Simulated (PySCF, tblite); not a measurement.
# C₄H₉AsOS: geometry, infrared bands and NMR shifts

Wanted: the infrared bands and NMR shifts of C₄H₉AsOS (`C[AsH][C@@H](C=O)CS`), by calculation.

The runs use tblite 0.8.0 and PySCF 2.14.0, with density-fitted response routines of our own; the level of theory stands in each step. All values are computed, except where a source is named. Atoms count from 0, in the outputs and in this text.

**1. The molecule as given**

16 atoms, charge 0, multiplicity 1; geometry from: force field or distance geometry start.

Bonds of the start (Å): C0–As1 1.89, As1–C2 1.90, C2–C3 1.52, C3–O4 1.23, C2–C5 1.49, C5–S6 1.81, C0–H7 1.14, C0–H8 1.12, C0–H9 1.10, As1–H10 1.53, C2–H11 1.12, C3–H12 1.08, C5–H13 1.11, C5–H14 1.12, S6–H15 1.42.

**2. Relaxing the molecule with GFN2-xTB**

Job settings and geometry (Å):

```
{"job": {"kind": "relax", "xc": "GFN2-xTB", "basis": "xTB"}, "charge": 0, "multiplicity": 1}
C     -2.614800    -0.492600    -0.422300
As    -0.780900    -0.959400    -0.497100
C      0.542900     0.396500    -0.349600
C      0.021300     1.739300     0.128500
O      0.490100     2.282800     1.123600
C      1.636100    -0.008400     0.576200
S      2.490500    -1.508300     0.025000
H     -2.770600     0.620500    -0.582500
H     -3.057400    -0.805400     0.552200
H     -3.201300    -1.011200    -1.194600
H     -0.382500    -2.405600    -0.181500
H      0.985100     0.597100    -1.363700
H     -0.797400     2.152400    -0.442200
H      2.372800     0.819200     0.628800
H      1.183000    -0.134800     1.591100
H      3.875500    -1.273200     0.199200
```

Started as:

```console
$ OMP_NUM_THREADS=1 python probes_run.py task.json out
```

The driver reads the jobs from task.json and runs them one after another.

Output:

```text
step      E/eV     max force
  0    -617.25775    5.673
  1    -618.00390    5.066
  2    -618.82275    2.679
  3    -619.16303    1.862
  4    -619.35906    1.047
  5    -619.44978    0.981
  6    -619.52188    0.893
  7    -619.60097    0.847
  8    -619.67287    0.864
  9    -619.72590    0.683
 10    -619.76794    0.544
 11    -619.80065    0.449
 12    -619.82106    0.383
 13    -619.83534    0.312
 14    -619.84684    0.301
 15    -619.85930    0.306
 16    -619.87166    0.326
 17    -619.88127    0.233
 18    -619.88896    0.228
 19    -619.89736    0.209
 20    -619.90806    0.285
 21    -619.91988    0.278
 22    -619.93058    0.308
 23    -619.94013    0.291
 24    -619.94923    0.246
 25    -619.95764    0.239
 26    -619.96493    0.176
 27    -619.97073    0.182
 28    -619.97537    0.172
 29    -619.98026    0.195
 30    -619.98646    0.179
 31    -619.99316    0.215
 32    -619.99940    0.229
 33    -620.00487    0.357
 34    -620.00960    0.255
 35    -620.01722    0.419
 36    -620.02531    0.485
 37    -620.03615    0.218
 38    -620.04269    0.301
 39    -620.05435    0.269
 40    -620.05981    0.579
 41    -620.07188    0.244
 42    -620.07842    0.228
 43    -620.08968    0.234
 44    -620.09420    0.159
 45    -620.09834    0.164
 46    -620.10271    0.191
 47    -620.10782    0.235
 48    -620.11358    0.181
 49    -620.11718    0.142
 50    -620.11998    0.175
 51    -620.12336    0.238
 52    -620.12938    0.376
 53    -620.13613    0.307
 54    -620.14206    0.251
 55    -620.14619    0.162
 56    -620.15061    0.196
 57    -620.15450    0.241
 58    -620.15979    0.283
 59    -620.16438    0.220
 60    -620.16911    0.209
 61    -620.17393    0.226
 62    -620.17909    0.184
 63    -620.18325    0.240
 64    -620.18643    0.217
 65    -620.18951    0.133
 66    -620.19202    0.145
 67    -620.19481    0.158
 68    -620.19879    0.168
 69    -620.20375    0.194
 70    -620.20829    0.186
 71    -620.21123    0.286
 72    -620.21386    0.130
 73    -620.21614    0.094
 74    -620.21774    0.063
 75    -620.21816    0.059
 76    -620.21874    0.050
 77    -620.21927    0.050
 78    -620.21977    0.058
 79    -620.22017    0.049
 80    -620.22053    0.041
 81    -620.22083    0.034
 82    -620.22104    0.026
 83    -620.22119    0.033
 84    -620.22137    0.035
 85    -620.22165    0.040
 86    -620.22204    0.050
 87    -620.22245    0.053
 88    -620.22282    0.052
 89    -620.22320    0.048
 90    -620.22365    0.048
 91    -620.22414    0.055
 92    -620.22455    0.052
 93    -620.22484    0.041
 94    -620.22507    0.041
 95    -620.22533    0.062
 96    -620.22570    0.094
 97    -620.22620    0.107
 98    -620.22667    0.079
 99    -620.22694    0.031
100    -620.22707    0.028
101    -620.22717    0.030
102    -620.22730    0.038
103    -620.22746    0.045
104    -620.22766    0.049
105    -620.22795    0.069
106    -620.22849    0.088
107    -620.22928    0.086
108    -620.23030    0.096
109    -620.23139    0.097
110    -620.23259    0.129
111    -620.23431    0.155
112    -620.23629    0.215
113    -620.24019    0.210
114    -620.24445    0.202
115    -620.24788    0.132
116    -620.24834    0.149
117    -620.25002    0.139
118    -620.25118    0.077
119    -620.25247    0.072
120    -620.25414    0.074
121    -620.25473    0.078
122    -620.25563    0.082
123    -620.25797    0.094
124    -620.26036    0.125
125    -620.26332    0.128
126    -620.26534    0.142
127    -620.26641    0.187
128    -620.26737    0.078
129    -620.26836    0.079
130    -620.27008    0.074
131    -620.27066    0.056
132    -620.27118    0.033
133    -620.27147    0.035
134    -620.27164    0.034
135    -620.27178    0.021
136    -620.27184    0.021
137    -620.27188    0.019
138    -620.27193    0.017
139    -620.27196    0.012
140    -620.27199    0.007
```

Relaxation path: (not every step is listed)

```csv
step,energy from step 0 (eV),largest force (eV/Å)
0,0.0000,5.6725
1,-0.7462,5.0659
2,-1.5650,2.6787
3,-1.9053,1.8618
4,-2.1013,1.0467
5,-2.1920,0.9810
6,-2.2641,0.8929
7,-2.3432,0.8466
8,-2.4151,0.8638
20,-2.6503,0.2847
32,-2.7417,0.2289
44,-2.8365,0.1594
56,-2.8929,0.1963
68,-2.9410,0.1678
80,-2.9628,0.0406
92,-2.9668,0.0523
104,-2.9699,0.0486
116,-2.9906,0.1488
128,-3.0096,0.0781
135,-3.0140,0.0207
136,-3.0141,0.0215
137,-3.0141,0.0190
138,-3.0142,0.0168
139,-3.0142,0.0122
140,-3.0142,0.0073
```

Close pairs (by a distance rule), those that changed most:

```csv
bond,before (Å),after (Å),change (Å)
As1–C2,1.901,2.044,+0.143
C0–As1,1.894,1.977,+0.083
S6–H15,1.416,1.335,-0.081
C0–H7,1.135,1.090,-0.045
C2–C3,1.518,1.475,-0.043
As1–H10,1.533,1.497,-0.036
C3–H12,1.080,1.111,+0.031
C2–H11,1.124,1.096,-0.028
```

The end geometry stands in the next job.

**3. Infrared spectrum with GFN2-xTB**

Job settings and geometry (Å):

```
{"job": {"kind": "ir", "xc": "GFN2-xTB", "basis": "xTB"}, "charge": 0, "multiplicity": 1}
C     -2.309571    -0.376814    -0.763276
As    -0.532744    -1.218418    -0.558618
C      0.650154     0.408273    -0.195669
C     -0.227262     1.388522     0.470561
O     -0.398572     1.480439     1.659534
C      1.819790    -0.009081     0.674184
S      2.558877    -1.598399     0.174890
H     -2.322935     0.265489    -1.644079
H     -2.604801     0.200594     0.109143
H     -3.042703    -1.168721    -0.922117
H     -0.711548    -1.527240     0.895506
H      0.982552     0.781193    -1.171377
H     -0.792234     2.036638    -0.232929
H      2.607649     0.746835     0.675936
H      1.476391    -0.161466     1.698880
H      2.839358    -1.238900    -1.079530
```

Output:

```text
mode    cm-1     km/mol
  1      44.8      2.28
  2      79.9      2.66
  3      91.8      6.66
  4     127.4      6.63
  5     172.3      1.58
  6     210.1      2.30
  7     236.9     10.07
  8     264.8     29.28
  9     276.8      2.64
 10     328.1      3.28
 11     491.1     52.33
 12     561.4     70.02
 13     623.7      8.17
 14     677.0      5.17
 15     701.6     13.08
 16     765.4      8.97
 17     790.8      7.93
 18     810.2     21.85
 19     884.1     55.01
 20     907.6     20.13
 21     929.2      7.77
 22    1000.8     57.29
 23    1080.5     38.64
 24    1097.4     15.35
 25    1158.0     72.30
 26    1232.9      9.39
 27    1304.4     26.43
 28    1310.7      3.11
 29    1377.5     26.87
 30    1440.7      5.40
 31    1451.7      3.09
 32    1461.0      4.47
 33    1741.4    356.80
 34    1971.4    547.80
 35    2396.7    129.04
 36    2711.0    145.76
 37    2897.5     41.10
 38    2961.3     20.59
 39    2976.6     31.97
 40    2983.8     21.29
 41    2989.3      5.49
 42    3011.8     11.68
```

Which atoms move in the most intense modes:

```csv
cm⁻¹,km/mol,atoms
561,70.0,"C0 65 %, As1 17 %"
884,55.0,"H10 39 %, H7 24 %, H8 16 %, C0 15 %"
1001,57.3,"C2 41 %, H11 12 %, C5 12 %"
1158,72.3,"H14 33 %, H13 22 %, H11 18 %, C2 18 %"
1741,356.8,"C3 60 %, O4 38 %"
1971,547.8,H10 99 %
2397,129.0,H15 97 %
2711,145.8,H12 94 %
```

**4. Nuclear shieldings: PBE0/pcSseg-1**

Settings changed since step 3:

```diff
@@ -1,2 +1,2 @@
-{"job": {"kind": "ir", "xc": "GFN2-xTB", "basis": "xTB"}, "charge": 0, "multiplicity": 1}
+{"job": {"kind": "nmr", "xc": "PBE0", "basis": "pcSseg-1"}, "charge": 0, "multiplicity": 1}
 C     -2.309571    -0.376814    -0.763276
```

With the program's defaults for keys left out, this is: GIAO PBE0/pcSseg-1 NMR shielding, non-relativistic, gas phase.

Output:

```text
coarse grid: 61800 points
cycle   1  E = -2866.0041668910  dE = -5.770e-02  |g| = 1.040e+00  |ddm| = 3.745e+00
cycle   2  E = -2865.5662306952  dE =  4.379e-01  |g| = 1.746e+00  |ddm| = 2.663e+00
cycle   3  E = -2866.1252099907  dE = -5.590e-01  |g| = 3.565e-01  |ddm| = 2.287e+00
cycle   4  E = -2866.1473835719  dE = -2.217e-02  |g| = 9.091e-02  |ddm| = 3.108e-01
cycle   5  E = -2866.1486200128  dE = -1.236e-03  |g| = 2.661e-02  |ddm| = 1.005e-01
cycle   6  E = -2866.1488100322  dE = -1.900e-04  |g| = 7.100e-03  |ddm| = 3.992e-02
cycle   7  E = -2866.1488216548  dE = -1.162e-05  |g| = 2.149e-03  |ddm| = 9.242e-03
cycle   8  E = -2866.1488226736  dE = -1.019e-06  |g| = 7.210e-04  |ddm| = 2.633e-03
final grid: 129208 points
cycle   9  E = -2866.1488875298  dE =  1.597e-07  |g| = 1.291e-03  |ddm| = 2.537e-03
cycle  10  E = -2866.1488865868  dE =  9.430e-07  |g| = 2.517e-03  |ddm| = 3.383e-03
cycle  11  E = -2866.1488878857  dE = -1.299e-06  |g| = 2.127e-04  |ddm| = 2.203e-03
cycle  12  E = -2866.1488878963  dE = -1.059e-08  |g| = 2.042e-05  |ddm| = 1.974e-04
cycle  13  E = -2866.1488878964  dE = -8.458e-11  |g| = 6.083e-06  |ddm| = 2.726e-05
converged SCF energy = -2866.1488878964

GIAO shielding tensors (ppm)
atom      isotropic    diamagn.    paramagn.     s11        s22        s33       span
  0 C      183.569     248.841     -65.272    174.242    186.441    190.024     15.782
  1 As    1410.517    2874.229   -1463.713   1215.905   1355.369   1660.276    444.370
  2 C      130.363     254.337    -123.974     98.652    130.050    162.386     63.734
  3 C      -18.809     248.442    -267.251   -120.520    -35.320     99.414    219.934
  4 O     -310.888     399.747    -710.635   -912.830   -405.775    385.942   1298.772
  5 C      158.633     246.871     -88.238    141.806    164.714    169.379     27.572
  6 S      585.172    1055.031    -469.858    450.529    519.697    785.291    334.762
  7 H       30.844      30.024       0.819     25.637     28.541     38.353     12.717
  8 H       29.994      30.073      -0.079     23.880     28.444     37.660     13.780
  9 H       30.812      28.355       2.457     25.369     27.404     39.663     14.294
 10 H       28.184      30.630      -2.445     21.586     25.575     37.392     15.807
 11 H       28.865      33.614      -4.749     23.847     29.067     33.681      9.834
 12 H       21.867      30.163      -8.296     18.213     21.111     26.277      8.064
 13 H       28.576      29.083      -0.508     21.623     27.742     36.362     14.739
 14 H       28.524      30.027      -1.504     23.051     27.383     35.136     12.085
 15 H       30.371      30.229       0.142     23.702     28.245     39.164     15.462
```

Run time: 57 s. Hardware: 1 thread of Arm Neoverse V1, shared host; peak memory 1 GiB.

The references, computed at this level on geometries of the same kind, shield at (ppm): 1H TMS 31.72, 13C TMS 186.9, 17O H2O 336.1, 33S CS2 504, 75As AsH3 1989. Their shielding less the atom's gives the shift. The references are single molecules in the gas phase, so shifts against H2O, NH3, PH3, H3PO4 or CFCl3 are not on the usual liquid scales and can be off by tens of ppm. Shifts against hydride references such as AlH4− lie on their own scale. Atoms listed in one row are averaged.

```csv
atoms,environment,σ (ppm),δ (ppm)
C3,aldehyde carbonyl carbon,-18.8,205.7
C2,"sp3 CH bonded to As, α to a carbonyl",130.4,56.6
C5,sp3 CH2 bonded to S,158.6,28.3
C0,methyl carbon bonded to As,183.6,3.4
H12,hydrogen on an aldehyde carbonyl carbon,21.87,9.85
H10,hydrogen on an arsenic bonded to 2 C,28.18,3.53
H14,hydrogen on an sp3 CH2 bonded to S,28.52,3.19
H13,hydrogen on an sp3 CH2 bonded to S,28.58,3.14
H11,"hydrogen on an sp3 CH bonded to As, α to a carbonyl",28.86,2.85
H15,hydrogen on a thiol sulfur,30.37,1.35
"H7, H8, H9",hydrogen on a methyl carbon bonded to As,30.55,1.17
As1,"arsenic bonded to 2 C, H",1411,578
O4,aldehyde oxygen,-310.9,647.0
S6,thiol sulfur,585,-81
```

The run also stored atomic charges by several schemes (e):

```csv
atoms,Mulliken,IAO,Hirshfeld,ESP fit
C0,-0.46,-0.62,-0.18,-0.18
As1,0.13,0.39,0.19,-0.17
C2,-0.48,-0.33,-0.09,-0.07
C3,0.31,0.25,0.11,0.39
O4,-0.37,-0.41,-0.23,-0.46
C5,-0.26,-0.33,-0.08,-0.30
S6,-0.11,-0.05,-0.04,-0.28
```

Mayer bond orders: C0–As1 1.03, As1–C2 0.88, C2–C3 0.95, C3–O4 1.98, C2–C5 0.97, C5–S6 1.03.

The fields below are evaluated on a grid from the run's orbitals.

Frontier orbitals at PBE0/pcSseg-1, with the share of their density that lies nearest to each atom:

```csv
orbital,energy (eV),lies on
HOMO,-6.70,S6 39 %; As1 31 %
LUMO,-1.11,C3 31 %; O4 24 %; As1 19 %
```

ELF in a plane through or near 6 of the atoms.

Values, 10 rows by 14 columns:
```
0.00 0.00 0.00 0.00 0.00 0.00 0.00 0.00 0.00 0.00 0.00 0.00 0.00 0.00
0.00 0.00 0.00 0.00 0.00 0.00 0.04 0.08 0.01 0.00 0.00 0.00 0.00 0.00
0.00 0.00 0.00 0.00 0.00 0.03 0.35 0.41 0.08 0.00 0.00 0.00 0.00 0.00
0.00 0.00 0.02 0.74 0.59 0.02 0.51 0.28 0.42 0.01 0.02 0.00 0.00 0.00
0.00 0.00 0.04 0.92 0.94 0.59 0.61 0.74 0.15 0.48 0.96 0.24 0.01 0.00
0.00 0.04 0.34 0.30 0.78 0.63 0.67 0.69 0.43 0.64 0.50 0.23 0.04 0.00
0.00 0.40 0.90 0.72 0.14 0.43 0.35 0.50 0.44 0.79 0.98 0.98 0.30 0.00
0.00 0.15 0.67 0.69 0.71 0.71 0.46 0.77 0.69 0.17 0.63 0.89 0.04 0.00
0.00 0.00 0.04 0.10 0.30 0.12 0.11 0.85 0.79 0.10 0.00 0.00 0.00 0.00
0.00 0.00 0.00 0.00 0.00 0.00 0.00 0.00 0.00 0.00 0.00 0.00 0.00 0.00
```
The map spans 11.4 Å across and 9.3 Å up, centred on the molecule. Atoms in the plane (x, y in Å): C0 (2.4, -0.6), As1 (0.6, -1.3), C3 (0.2, 1.5), C5 (-1.9, 0.2), S6 (-2.6, -1.5), H9 (3.1, -1.3).

On the surface of density 0.002 e/bohr³ the electrostatic potential runs from -1.55 V near O4 to 1.30 V near H15.

**5. Outcome**

| quantity | value |
| --- | --- |
| strongest single infrared mode (GFN2-xTB) | 1971 cm⁻¹, 548 km/mol |
| zero-point energy (GFN2-xTB) | 72.2 kcal/mol |
| 13C shifts against TMS (PBE0/pcSseg-1) | 205.7, 56.6, 28.3, 3.4 ppm |
| 1H shifts against TMS (PBE0/pcSseg-1, means over atoms taken as alike) | 9.85, 3.53, 3.19, 3.14, 2.85, 1.35, 1.17 ppm |
| 75As shifts against AsH3 (PBE0/pcSseg-1) | 578 ppm |
| 17O shifts against H2O (PBE0/pcSseg-1) | 647.0 ppm |
| 33S shifts against CS2 (PBE0/pcSseg-1) | -81 ppm |
| surface potential, least and greatest | -1.55 V and 1.30 V |

Relaxing lowered the energy by 3.014 eV in 140 steps; the close pair that moved most is As1–C2, from 1.901 to 2.044 Å. All 42 modes are real, so the xTB geometry is a minimum. The strongest single mode, at 1971 cm⁻¹, moves mainly H10. Unscaled tight-binding wavenumbers are off by several per cent, some by more. Its intensities can rank the bands wrongly. The most deshielded carbon is C3 (aldehyde carbonyl carbon), at 205.7 ppm: the double bond to the heteroatom, with no lone-pair donor beside it, deshields it most. H12 (hydrogen on an aldehyde carbonyl carbon) lies farthest downfield among hydrogen, at 9.85 ppm; deshielded by the polar, anisotropic C=O bond. At PBE0/pcSseg-1: The widest tensor belongs to O4: span 1299 ppm, with a paramagnetic part of -711 ppm. At PBE0/pcSseg-1, counted by nearest atom on the grid, the HOMO lies on S6 39 %; As1 31 %, the LUMO on C3 31 %; O4 24 %. Spin-orbit coupling is left out, which matters for shieldings and couplings at and beside the heavy atoms.
